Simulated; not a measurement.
**NdNb: one candidate of a structure search**

Where does this trial cell of NdNb go when cell and atoms are let free?

Program: an electronic-structure code. Level of theory: DFT PBE, scalar-relativistic, plane waves, PAW; 4f electrons in the core of a trivalent norm-conserving potential. These are calculated values, not measurements.

### 1 The starting structure

Symmetry: Fm-3m, No. 225, cubic system. Conventional cell: a = 5.533 Å, b = 5.533 Å, c = 5.533 Å, α = 90.00°, β = 90.00°, γ = 90.00°. Nd (site symmetry m-3m) has 6 Nb at 2.77 Å in its first shell of neighbours. Nb (site symmetry m-3m) is surrounded by 6 Nd at 2.77 Å.

Structure file:

```
CELL_PARAMETERS angstrom
0.00000 2.76642 2.76642
2.76642 0.00000 2.76642
2.76642 2.76642 0.00000
ATOMIC_POSITIONS crystal
Nd 0.50000 0.50000 0.50000
Nb 0.00000 0.00000 0.00000
```

Recipe of the guess: species swapped into a database cell of ZrO (Fm-3m, No. 225), with Nb on the Zr sites and Nd on the O sites. Lengths come from tabulated atomic sizes and are only a guess.

### 2 A first look at the guess

File input.yaml:

```yaml
crystal:
  lattice:
    - [0.0, 2.76641721, 2.76641721]
    - [2.76641721, 0.0, 2.76641721]
    - [2.76641721, 2.76641721, 0.0]
  atoms:
    - { symbol: Nd, position: [0.5, 0.5, 0.5] }
    - { symbol: Nb, position: [0.0, 0.0, 0.0] }
basis:
  ecutwfc: 660
kpoints:
  mp_grid: { grid: [6, 6, 6] }
hamiltonian:
  xc: pbe
  pseudopotentials:
    kind: paw
    paw: { Nd: "pseudopotentials/pbe/nc/lanthanide_3plus/Nd.nc.paw" }
scf:
  occupations: { method: gaussian, width: 0.1 }
  lower_state_search: "off"
output:
  forces: true
  stress: true
  eigenvalues: true
```

Command:

```bash
$ dft run input.yaml --threads 1 --pin off --max-ram 2560MiB --backend cpu --events-out ev --progress --plain --runs-dir out
```

Output, shortened:

```text
Warning: RAYON_NUM_THREADS=1 ignored (pool sized by the plan → 1); use --threads N
Nd: read from a norm-conserving record beside PAW files; such a site has no one-centre terms, and under a hybrid no exact exchange with its core (scaled_semilocal), whatever hamiltonian.pseudopotentials.frozen_core_exchange says
[...]
Pseudopotentials: kind: paw
Pseudopotential: Nd, nc, valence charge 11, recommended cutoff 653.07327 eV (normal), <dir>
Pseudopotential: Nb, paw, valence charge 13, recommended cutoff 420 eV (normal), Nb.paw
Functional definition: PBE
[...]
Crystal: 2 atoms, lattice volume = 42.343 Å³
Basis set: ecut = 660 eV, 1639 PW (Γ), exchange–correlation on 72×72×72 points (8 copies of the dense FFT grid, shifted against one another)
Bands: 16, of which v1, the nominal top of the filled ones, is band 12 counted from 1 (11 counted from 0)
Symmetry: 48 space group operations
Space group: Fm-3m (ITA 225), of the structure as read, at distance tolerance 3.5e-5 Å
k-points: 16 of 216
[...]
SCF iter   1: F=—  HF=-5590.516338 eV  |F-HF|=—  |Δ(HF+E_count)|=         —  Δρ=8.93e-2  dr2=6.23e0  ethr=3.10e-3  ⟨swp⟩=5.0  Hψ=1153  notcnv=0
[...]
SCF iter   7: F=-5589.005599 eV  HF=-5589.005599 eV  |F-HF|=8.22e-10  |Δ(HF+E_count)|=   2.77e-8  Δρ=2.27e-6  dr2=1.75e-9  ethr=3.56e-10  ⟨swp⟩=3.0  Hψ=1046  notcnv=0
[...]
SCF converged after 7 iterations
Free energy (F): -5589.005599 eV
[...]
E sigma→0 (E₀):  -5589.000169 eV
Entropy (-TS):   -0.010861 eV (-5.430 meV/atom)
Fermi energy:    16.622329 eV
[...]
--- Forces (eV/Å), atoms counted from 1 ---
  atom   1  Nd     0.00000000     0.00000000     0.00000000
  atom   2  Nb    -0.00000000     0.00000000    -0.00000000
[...]
--- Stress (GPa, compression-positive) ---
       21.054019       0.000000       0.000000
       -0.000000      21.054019      -0.000000
       -0.000000      -0.000000      21.054019
  P = ⅓ Tr σ = 21.0540 GPa (210.540 kbar)
--- Band table (eV; the first three rows and the last of 16) ---
  k-point 0: bands = ["-37.9434", "-20.0915", "-14.1496", "-14.1496", "-14.1496", "-1.1367", "-1.1367", "-1.1367", "12.3320", "14.1167", "14.1167", "14.1659", "14.1659", "14.1659", "23.0044", "23.8819"]
[...]
```

It took 4.8 s on 1 thread of AMD EPYC (Zen 3), shared host; peak memory 0.33 GiB.

From the probe: pressure 21.1 GPa, largest force 0.00 eV/Å, gap on this mesh none (metal). A cheap, loose relaxation comes first.

### 3 A loose first relaxation

Changes to input.yaml since step 2:

```diff
@@ -24 +24,6 @@
   eigenvalues: true
+relax:
+  adjacent_minimum: "off"
+  f_tol: 0.04
+  max_steps: 70
+  cell: { stress_tol: 0.4 }
```

Command:

```bash
$ dft run input.yaml --threads 1 --pin off --max-ram 2560MiB --backend cpu --events-out ev --progress --plain --runs-dir out
```

Output:

```text
Warning: RAYON_NUM_THREADS=1 ignored (pool sized by the plan → 1); use --threads N
Nd: read from a norm-conserving record beside PAW files; such a site has no one-centre terms, and under a hybrid no exact exchange with its core (scaled_semilocal), whatever hamiltonian.pseudopotentials.frozen_core_exchange says
Engine: dft, x86_64-unknown-linux-gnu
[... 4 set-up lines as earlier in the session ...]
  parameter kappa = 0.804
  parameter beta = 0.06672455060314922
  exchange = pbe_x(kappa = kappa, mu = beta*pi^2/3)
  correlation = pbe_c(beta = beta)
Crystal: 2 atoms, lattice volume = 42.343 Å³
Basis set: ecut = 660 eV, 1639 PW (Γ), exchange–correlation on 72×72×72 points (8 copies of the dense FFT grid, shifted against one another)
Bands: 16, of which v1, the nominal top of the filled ones, is band 12 counted from 1 (11 counted from 0)
[... 2 set-up lines as earlier in the session ...]
k-points: 16 of 216
Non-local potential: Nd, projectors of the file, l = 0: 2, l = 1: 2, l = 2: 2, l = 3: 1
Non-local potential: Nb, projectors of the file, l = 0: 3, l = 1: 2, l = 2: 2, l = 3: 1
PAW form: soft (Blöchl's): semilocal exchange-correlation on the pseudo side does not see the compensation charge
PAW one-centre angular grid: Nb, 590 points (default); XC on 64 Gauss nodes
Initial density: superposition of atomic densities (chi_scale 0.1, normalization cell, long waves kept (reshape's long-wave potential 0.00 eV rms))
Initial wavefunctions: pseudopotential atomic-orbital guess
Functional: x = pbe(κ = 0.804, μ = 0.2195149727645171), c = pbe(β = 0.06672455060314922)
SCF iter   1: F=—  HF=-5590.516338 eV  |F-HF|=—  |Δ(HF+E_count)|=         —  Δρ=8.93e-2  dr2=6.23e0  ethr=3.10e-3  ⟨swp⟩=5.0  Hψ=1153  notcnv=0
preconditioner: auto → none  [insulator: Δε(μ)=0.126 eV  Ē_g=11.495 eV  σ=0.100 eV  W_gap=0.62  n_scr=14 (ndim 8)  ℏωp=21.4 eV  f_vac=0.000  D(μ)=2.59/eV (n_scr^D=26)  ε∞_Penn≈4.5]
SCF iter   2: F=—  HF=-5589.033958 eV  |F-HF|=—  |Δ(HF+E_count)|=    1.48e0  Δρ=1.85e-2  dr2=1.03e-1  ethr=3.10e-3  ⟨swp⟩=3.0  Hψ=689  notcnv=0  defer=4
SCF iter   3: F=—  HF=-5589.006338 eV  |F-HF|=—  |Δ(HF+E_count)|=   2.76e-2  Δρ=7.62e-3  dr2=1.46e-2  ethr=4.31e-4  ⟨swp⟩=2.0  Hψ=488  notcnv=0  defer=4
SCF iter   4: F=—  HF=-5589.005460 eV  |F-HF|=—  |Δ(HF+E_count)|=   8.78e-4  Δρ=1.36e-3  dr2=2.86e-4  ethr=6.08e-5  ⟨swp⟩=2.4  Hψ=370  notcnv=0  defer=4
SCF iter   5: F=—  HF=-5589.005593 eV  |F-HF|=—  |Δ(HF+E_count)|=   1.33e-4  Δρ=1.32e-4  dr2=2.53e-6  ethr=1.19e-6  ⟨swp⟩=2.3  Hψ=413  notcnv=0  defer=4
SCF iter   6: F=—  HF=-5589.005599 eV  |F-HF|=—  |Δ(HF+E_count)|=   6.08e-6  Δρ=2.33e-5  dr2=8.55e-8  ethr=4.17e-10  ⟨swp⟩=8.4  Hψ=1509  notcnv=0
SCF iter   7: F=-5589.005599 eV  HF=-5589.005599 eV  |F-HF|=8.22e-10  |Δ(HF+E_count)|=   2.77e-8  Δρ=2.27e-6  dr2=1.75e-9  ethr=3.56e-10  ⟨swp⟩=3.0  Hψ=1046  notcnv=0
SCF 1 converged in 7 iterations: F = -5589.005599 eV  dr2 = 1.75e-9
relax step   1: F+E_penalty+E_count = -5589.00559926 eV  Δ(F+E_penalty+E_count) = +0.000e0 eV  max|allowed force component| = 2.012e-29 eV/Å  Δτ_max = 0.0000 Å  P = +21.054 GPa  Ω = 42.343 Å³  (7 SCF iters, dr2 threshold 1.00e-7 eV, accepted)
Crystal: 2 atoms, lattice volume = 48.843 Å³
Basis set: ecut = 660 eV, 1893 PW (Γ), exchange–correlation on 72×72×72 points (8 copies of the dense FFT grid, shifted against one another)
Initial density: handed on by an earlier stage of this run
Initial wavefunctions: those handed on with the density
iter 1 solved again at ethr=2.21e-4 eV; its pass at ethr=3.10e-3 eV (dr2=5.31e-2 eV) is discarded
SCF iter   1: F=—  HF=-5589.517636 eV  |F-HF|=—  |Δ(HF+E_count)|=         —  Δρ=8.87e-3  dr2=5.23e-2  ethr=2.21e-4  ⟨swp⟩=1.0  Hψ=1769  notcnv=0
preconditioner: auto → none  [insulator: Δε(μ)=0.122 eV  Ē_g=10.326 eV  σ=0.100 eV  W_gap=0.57  n_scr=14 (ndim 8)  ℏωp=19.9 eV  f_vac=0.000  D(μ)=2.38/eV (n_scr^D=14)  ε∞_Penn≈4.7]
SCF iter   2: F=—  HF=-5589.507869 eV  |F-HF|=—  |Δ(HF+E_count)|=   9.77e-3  Δρ=3.25e-3  dr2=3.51e-3  ethr=2.18e-4  ⟨swp⟩=2.0  Hψ=331  notcnv=0
SCF iter   3: F=—  HF=-5589.507565 eV  |F-HF|=—  |Δ(HF+E_count)|=   3.05e-4  Δρ=9.53e-4  dr2=5.06e-4  ethr=1.46e-5  ⟨swp⟩=2.3  Hψ=406  notcnv=0
SCF iter   4: F=—  HF=-5589.507545 eV  |F-HF|=—  |Δ(HF+E_count)|=   1.96e-5  Δρ=1.74e-4  dr2=5.53e-6  ethr=2.11e-6  ⟨swp⟩=2.0  Hψ=313  notcnv=0
SCF iter   5: F=—  HF=-5589.507551 eV  |F-HF|=—  |Δ(HF+E_count)|=   5.46e-6  Δρ=3.75e-5  dr2=2.16e-7  ethr=2.31e-8  ⟨swp⟩=2.0  Hψ=443  notcnv=0
SCF iter   6: F=-5589.507551 eV  HF=-5589.507551 eV  |F-HF|=2.02e-8  |Δ(HF+E_count)|=   1.73e-7  Δρ=5.14e-6  dr2=2.24e-8  ethr=8.33e-10  ⟨swp⟩=5.6  Hψ=1255  notcnv=0
SCF 2 converged in 6 iterations: F = -5589.507551 eV  dr2 = 2.24e-8
relax step   2: F+E_penalty+E_count = -5589.50755072 eV  Δ(F+E_penalty+E_count) = -5.020e-1 eV  max|allowed force component| = 5.285e-29 eV/Å  Δτ_max = 0.0000 Å  P = +5.586 GPa  Ω = 48.843 Å³  energy of the carried Pulay correction = -1.215e-4 eV  (6 SCF iters, dr2 threshold 2.00e-7 eV, accepted)
Crystal: 2 atoms, lattice volume = 51.704 Å³
Basis set: ecut = 660 eV, 1989 PW (Γ), exchange–correlation on 72×72×72 points (8 copies of the dense FFT grid, shifted against one another)
iter 1 solved again at ethr=4.80e-5 eV; its pass at ethr=3.10e-3 eV (dr2=1.15e-2 eV) is discarded
SCF iter   1: F=—  HF=-5589.573588 eV  |F-HF|=—  |Δ(HF+E_count)|=         —  Δρ=3.63e-3  dr2=1.17e-2  ethr=4.80e-5  ⟨swp⟩=1.5  Hψ=1672  notcnv=0
preconditioner: auto → Kerker (q_TF=auto, 2.401 Å⁻¹)  [metal: Δε(μ)=0.065 eV  Ē_g=10.198 eV  σ=0.100 eV  W_gap=0.35  n_scr=14 (ndim 8)  ℏωp=19.3 eV  f_vac=0.000  D(μ)=4.06/eV (n_scr^D=58)]
SCF iter   2: F=—  HF=-5589.571401 eV  |F-HF|=—  |Δ(HF+E_count)|=   2.19e-3  Δρ=1.39e-3  dr2=7.73e-4  ethr=4.80e-5  ⟨swp⟩=2.0  Hψ=311  notcnv=0
SCF iter   3: F=—  HF=-5589.571351 eV  |F-HF|=—  |Δ(HF+E_count)|=   5.03e-5  Δρ=6.57e-4  dr2=1.49e-4  ethr=3.22e-6  ⟨swp⟩=1.4  Hψ=301  notcnv=0
SCF iter   4: F=—  HF=-5589.571347 eV  |F-HF|=—  |Δ(HF+E_count)|=   3.57e-6  Δρ=7.57e-5  dr2=3.85e-6  ethr=6.23e-7  ⟨swp⟩=2.8  Hψ=390  notcnv=0
SCF iter   5: F=—  HF=-5589.571348 eV  |F-HF|=—  |Δ(HF+E_count)|=   6.71e-7  Δρ=1.82e-5  dr2=2.34e-7  ethr=1.60e-8  ⟨swp⟩=2.3  Hψ=370  notcnv=0
SCF iter   6: F=-5589.571348 eV  HF=-5589.571348 eV  |F-HF|=2.57e-9  |Δ(HF+E_count)|=   2.68e-8  Δρ=3.27e-6  dr2=6.83e-9  ethr=8.33e-10  ⟨swp⟩=4.9  Hψ=1111  notcnv=0
SCF 3 converged in 6 iterations: F = -5589.571348 eV  dr2 = 6.83e-9
relax step   3: F+E_penalty+E_count = -5589.57134780 eV  Δ(F+E_penalty+E_count) = -6.380e-2 eV  max|allowed force component| = 5.391e-30 eV/Å  Δτ_max = 0.0000 Å  P = +1.846 GPa  Ω = 51.704 Å³  energy of the carried Pulay correction = -1.698e-4 eV  (6 SCF iters, dr2 threshold 2.00e-7 eV, accepted)
Crystal: 2 atoms, lattice volume = 53.869 Å³
Basis set: ecut = 660 eV, 2085 PW (Γ), exchange–correlation on 72×72×72 points (8 copies of the dense FFT grid, shifted against one another)
iter 1 solved again at ethr=2.28e-5 eV; its pass at ethr=3.10e-3 eV (dr2=5.46e-3 eV) is discarded
SCF iter   1: F=—  HF=-5589.583965 eV  |F-HF|=—  |Δ(HF+E_count)|=         —  Δρ=2.67e-3  dr2=5.99e-3  ethr=2.28e-5  ⟨swp⟩=1.1  Hψ=1526  notcnv=0
preconditioner: auto → Kerker (q_TF=auto, 2.384 Å⁻¹)  [metal: Δε(μ)=0.026 eV  Ē_g=10.066 eV  σ=0.100 eV  W_gap=0.15  n_scr=14 (ndim 8)  ℏωp=18.9 eV  f_vac=0.000  D(μ)=5.53/eV (n_scr^D=64)]
SCF iter   2: F=—  HF=-5589.582918 eV  |F-HF|=—  |Δ(HF+E_count)|=   1.05e-3  Δρ=1.12e-3  dr2=4.08e-4  ethr=2.28e-5  ⟨swp⟩=2.0  Hψ=313  notcnv=0
SCF iter   3: F=—  HF=-5589.582891 eV  |F-HF|=—  |Δ(HF+E_count)|=   2.70e-5  Δρ=5.16e-4  dr2=8.53e-5  ethr=1.70e-6  ⟨swp⟩=1.6  Hψ=279  notcnv=0
SCF iter   4: F=—  HF=-5589.582887 eV  |F-HF|=—  |Δ(HF+E_count)|=   3.97e-6  Δρ=5.40e-5  dr2=1.68e-6  ethr=3.55e-7  ⟨swp⟩=2.8  Hψ=407  notcnv=0
SCF iter   5: F=-5589.582887 eV  HF=-5589.582887 eV  |F-HF|=2.44e-8  |Δ(HF+E_count)|=   3.95e-7  Δρ=1.23e-5  dr2=7.17e-8  ethr=8.33e-10  ⟨swp⟩=6.8  Hψ=1320  notcnv=0
SCF 4 converged in 5 iterations: F = -5589.582887 eV  dr2 = 7.17e-8
relax step   4: F+E_penalty+E_count = -5589.58288719 eV  Δ(F+E_penalty+E_count) = -1.154e-2 eV  max|allowed force component| = 8.020e-30 eV/Å  Δτ_max = 0.0000 Å  P = -0.053 GPa  Ω = 53.869 Å³  energy of the carried Pulay correction = -2.044e-4 eV  (5 SCF iters, dr2 threshold 2.00e-7 eV, accepted)
Initial wavefunctions: pseudopotential atomic-orbital guess (no wavefunctions were taken with the density)
iter 1 solved again at ethr=1.70e-8 eV; its pass at ethr=3.10e-3 eV (dr2=4.08e-6 eV) is discarded
SCF iter   1: F=—  HF=-5589.584761 eV  |F-HF|=—  |Δ(HF+E_count)|=         —  Δρ=1.99e-4  dr2=2.00e-6  ethr=1.70e-8  ⟨swp⟩=4.1  Hψ=2107  notcnv=0
preconditioner: auto → Kerker (q_TF=auto, 2.384 Å⁻¹)  [metal: Δε(μ)=0.024 eV  Ē_g=10.079 eV  σ=0.100 eV  W_gap=0.13  n_scr=14 (ndim 8)  ℏωp=18.9 eV  f_vac=0.000  D(μ)=5.53/eV (n_scr^D=64)]
SCF iter   2: F=—  HF=-5589.584768 eV  |F-HF|=—  |Δ(HF+E_count)|=   7.12e-6  Δρ=1.05e-4  dr2=5.45e-7  ethr=8.35e-9  ⟨swp⟩=2.2  Hψ=383  notcnv=0
SCF iter   3: F=—  HF=-5589.584771 eV  |F-HF|=—  |Δ(HF+E_count)|=   2.42e-6  Δρ=4.44e-6  dr2=8.25e-9  ethr=2.27e-9  ⟨swp⟩=2.0  Hψ=422  notcnv=0
SCF iter   4: F=-5589.584771 eV  HF=-5589.584771 eV  |F-HF|=1.64e-11  |Δ(HF+E_count)|=   1.17e-9  Δρ=1.66e-6  dr2=9.32e-10  ethr=5.33e-12  ⟨swp⟩=5.6  Hψ=1105  notcnv=0
SCF 5 converged in 4 iterations: F = -5589.584771 eV  dr2 = 9.32e-10
relax step   5: F+E_penalty+E_count = -5589.58477059 eV  Δ(F+E_penalty+E_count) = -1.883e-3 eV  max|allowed force component| = 1.131e-29 eV/Å  Δτ_max = 0.0000 Å  P = +0.040 GPa  Ω = 53.869 Å³  stress off target by 3.98e-2 GPa  SCF on the basis re-selected at this cell (its energy is not comparable with the rows above)  (4 SCF iters)
basis re-selected at this cell: Δ(F+E_penalty+E_count) = -1.883e-3 eV, ΔP = +0.093 GPa vs the last step (what re-selecting the basis moved, of the pressure what is left beyond the Pulay correction that the steps carried, after the strain that the cell walked since its last selection, with what the two solves' SCF thresholds leave and, on support functions, any second-order correction that the steps lacked; it is no measure of the basis error at this ecutwfc). This SCF's stress stands 3.98e-2 GPa from its target on what of the cell is left free (relax.cell.stress_tol is 4.00e-1 GPa) and its largest allowed force component is 1.13e-29 eV/Å (relax.f_tol is 4.00e-2 eV/Å): within both
SCF converged after 4 iterations
Free energy (F): -5589.584771 eV
Harris-Foulkes:  -5589.584771 eV  (|F-HF|=1.64e-11)
Internal energy: -5589.557135 eV  (E = F + TS)
E sigma→0 (E₀):  -5589.570953 eV
Entropy (-TS):   -0.027636 eV (-13.818 meV/atom)
Fermi energy:    12.524666 eV
--- Per-component energies (eV) ---
  E_band       = -186.494023
  E_kinetic    = 636.927301
  E_local      = -1357.332364  (includes V_loc(G=0)·N_el)
  E_nonlocal   = 176.203086
  E_hartree    = 428.882687
  E_xc         = -428.819204
  E_vxc        = -391.314479  (∫ρ·V_xc dr)
  E_paw        = -3074.341064  (= ΣΔE_a)
  E_vpaw       = -108.743313  (= ΣTr[D̂ρ^β])
  E_aug_tail   = 0.000002  (compensation charges beyond the density's cutoff)
  E_ewald      = -1971.077579
  E_smearing   = -0.027636  (= −TS)
  E_closure    = 0.000000  (closes the sum)
  Σ components = -5589.584771   (vs F -5589.584771, Δ=0.00e0)
--- Forces (eV/Å), atoms counted from 1 ---
  atom   1  Nd     0.00000000     0.00000000    -0.00000000
  atom   2  Nb    -0.00000000     0.00000000     0.00000000
  max |Σ_I F_I| component: 1.95e-29 eV/Å
--- Stress (GPa, compression-positive) ---
        0.039793      -0.000000      -0.000000
       -0.000000       0.039793       0.000000
       -0.000000       0.000000       0.039793
  P = ⅓ Tr σ = 0.0398 GPa (0.398 kbar)
--- Band table (eV; the first three rows and the last of 16) ---
  k-point 0: bands = ["-42.1944", "-24.3965", "-18.3129", "-18.3129", "-18.3129", "-5.4986", "-5.4986", "-5.4986", "8.3142", "10.8185", "10.8185", "10.9846", "10.9846", "10.9846", "18.2671", "18.2671"]
  k-point 1: bands = ["-42.1938", "-24.3971", "-18.3134", "-18.3134", "-18.3097", "-5.5938", "-5.5307", "-5.5307", "8.8747", "10.9912", "11.1888", "11.1888", "11.3247", "11.3247", "17.1943", "17.6499"]
  k-point 2: bands = ["-42.1926", "-24.3982", "-18.3143", "-18.3143", "-18.3034", "-5.7763", "-5.5939", "-5.5939", "10.2307", "11.1804", "12.2170", "12.2170", "12.2297", "12.2297", "15.5329", "15.7849"]
  k-point 15: bands = ["-42.1915", "-24.3794", "-18.3495", "-18.3371", "-18.3141", "-5.6996", "-5.6614", "-5.6275", "10.2985", "11.3175", "11.9714", "12.0325", "12.5487", "13.8471", "15.2325", "15.7900"]
--- Relaxed structure (4 steps of the walk, 4 accepted, 1 SCFs on fresh bases) ---
  F+E_penalty+E_count = -5589.58477059 eV   max|allowed force component| = 1.131e-29 eV/Å   (the final SCF, on the basis selected at the relaxed cell)
  cell:  # Å, volume = 53.8688 Å³
    - [-8.295940141409521e-34, 2.997568223065167, 2.997568223065167]
    - [2.997568223065167, 9.824514309404923e-34, 2.997568223065167]
    - [2.997568223065167, 2.997568223065167, 1.4808387528729536e-33]
  atoms:
    - { symbol: Nd, position: [0.5, 0.5, 0.5] }
    - { symbol: Nb, position: [-2.4656446835601907e-35, 1.740455070745654e-35, 3.19083429637631e-35] }
```

Run time: 24 s. Hardware: 1 thread of AMD EPYC (Zen 3), shared host; peak memory 0.35 GiB.

Step by step:

```
step  E - E(step 1) (eV/cell)  largest force component (eV/Å)  pressure (GPa)  volume (Å³)
   1                   0.0000                          0.0000           21.05        42.34
   2                  -0.5020                          0.0000            5.59        48.84
   3                  -0.5657                          0.0000            1.85        51.70
   4                  -0.5773                          0.0000           -0.05        53.87
   5                  -0.5792                          0.0000            0.04        53.87
```

Step 1 is the start. Step 5 repeats the geometry before it on a plane-wave basis chosen anew for that cell, so its energy need not be comparable with the rows above.

Lengths and angles in the start's conventional setting:

|  | before | after | change |
| --- | --- | --- | --- |
| a (Å) | 5.533 | 5.995 | +8.4 % |
| b (Å) | 5.533 | 5.995 | +8.4 % |
| c (Å) | 5.533 | 5.995 | +8.4 % |
| volume (Å³/atom) | 21.17 | 26.93 | +27.2 % |
| shortest distance (Å) | 2.766 | 2.998 | +8.4 % |
| space group (0.01 Å) | Fm-3m | Fm-3m | same |

Forces and stress were held to the start's 48 operations: a distortion of lower symmetry was not tested.

### 4 Spin check on a coarse mesh

File input.yaml:

```yaml
crystal:
  lattice:
    - [0.0, 2.9975682231, 2.9975682231]
    - [2.9975682231, 0.0, 2.9975682231]
    - [2.9975682231, 2.9975682231, 0.0]
  atoms:
    - { symbol: Nd, position: [0.5, 0.5, 0.5] }
    - { symbol: Nb, position: [0.0, 0.0, 0.0], spin: 1.0 }
basis:
  ecutwfc: 660
kpoints:
  mp_grid: { grid: [6, 6, 6] }
hamiltonian:
  xc: pbe
  pseudopotentials:
    kind: paw
    paw: { Nd: "pseudopotentials/pbe/nc/lanthanide_3plus/Nd.nc.paw" }
scf:
  occupations: { method: gaussian, width: 0.1 }
  lower_state_search: "off"
output:
  forces: true
  stress: true
  eigenvalues: true
  populations: true
magnetization:
  spin_polarized: true
```

Command:

```bash
$ dft run input.yaml --threads 1 --pin off --max-ram 2560MiB --backend cpu --events-out ev --progress --plain --runs-dir out
```

Output, shortened:

```text
[...]
SCF converged after 15 iterations
Magnetization: 0.6183 μB (12.3092 up, 11.6908 down)
Absolute magnetization: 0.6215 μB (∫|ρ↑−ρ↓|, with the PAW one-centre terms)
Spin contamination: 0.0023 ħ² per cell (⟨S²⟩ above its minimum at these occupations)
Per-site moments (μB) at R_I (Å): [(0.05549519739643173, 1.23649689202875), (0.3875896920726057, 1.23649689202875)]
Free energy (F): -5589.587448 eV
[...]
E sigma→0 (E₀):  -5589.578113 eV
Entropy (-TS):   -0.018669 eV (-9.334 meV/atom)
Fermi energy:    12.527284 eV
[...]
--- Forces (eV/Å), atoms counted from 1 ---
  atom   1  Nd     0.00000000    -0.00000000     0.00000000
  atom   2  Nb    -0.00000000     0.00000000     0.00000000
[...]
--- Stress (GPa, compression-positive) ---
        0.411191       0.000000       0.000000
        0.000000       0.411191      -0.000000
       -0.000000      -0.000000       0.411191
  P = ⅓ Tr σ = 0.4112 GPa (4.112 kbar)
--- Band table (eV; the first three rows and the last of 32) ---
  k-point 0 ↑: bands = ["-42.2991", "-24.4007", "-18.4355", "-18.4355", "-18.4355", "-5.5091", "-5.5091", "-5.5091", "8.2357", "10.6882", "10.6882", "10.8844", "10.8844", "10.8844", "18.2017", "18.2017", "18.2017"]
[...]
--- Löwdin populations: 2 sites ---
  site symbol       q [e]    m [muB]
     0     Nd     11.1242     0.1083
     1     Nb     12.8397     0.5090
  spilling = 0.001503 (of n_electrons = 24.000000)
```

Run time: 16 s. Hardware: 1 thread of AMD EPYC (Zen 3), shared host; peak memory 0.38 GiB.

By site:

| atom | moment in the atom's sphere (μB) | Löwdin electrons |
| --- | --- | --- |
| Nd1 | 0.06 | 11.12 |
| Nb2 | 0.39 | 12.84 |

The same cell is solved with trial moments on Nb. The largest site moment that stays is 0.39 μB and the cell's total 0.62 μB. The workflow keeps spin only above 0.25 μB on a site, so spin is kept from here on.

[end of part 1 of 2]
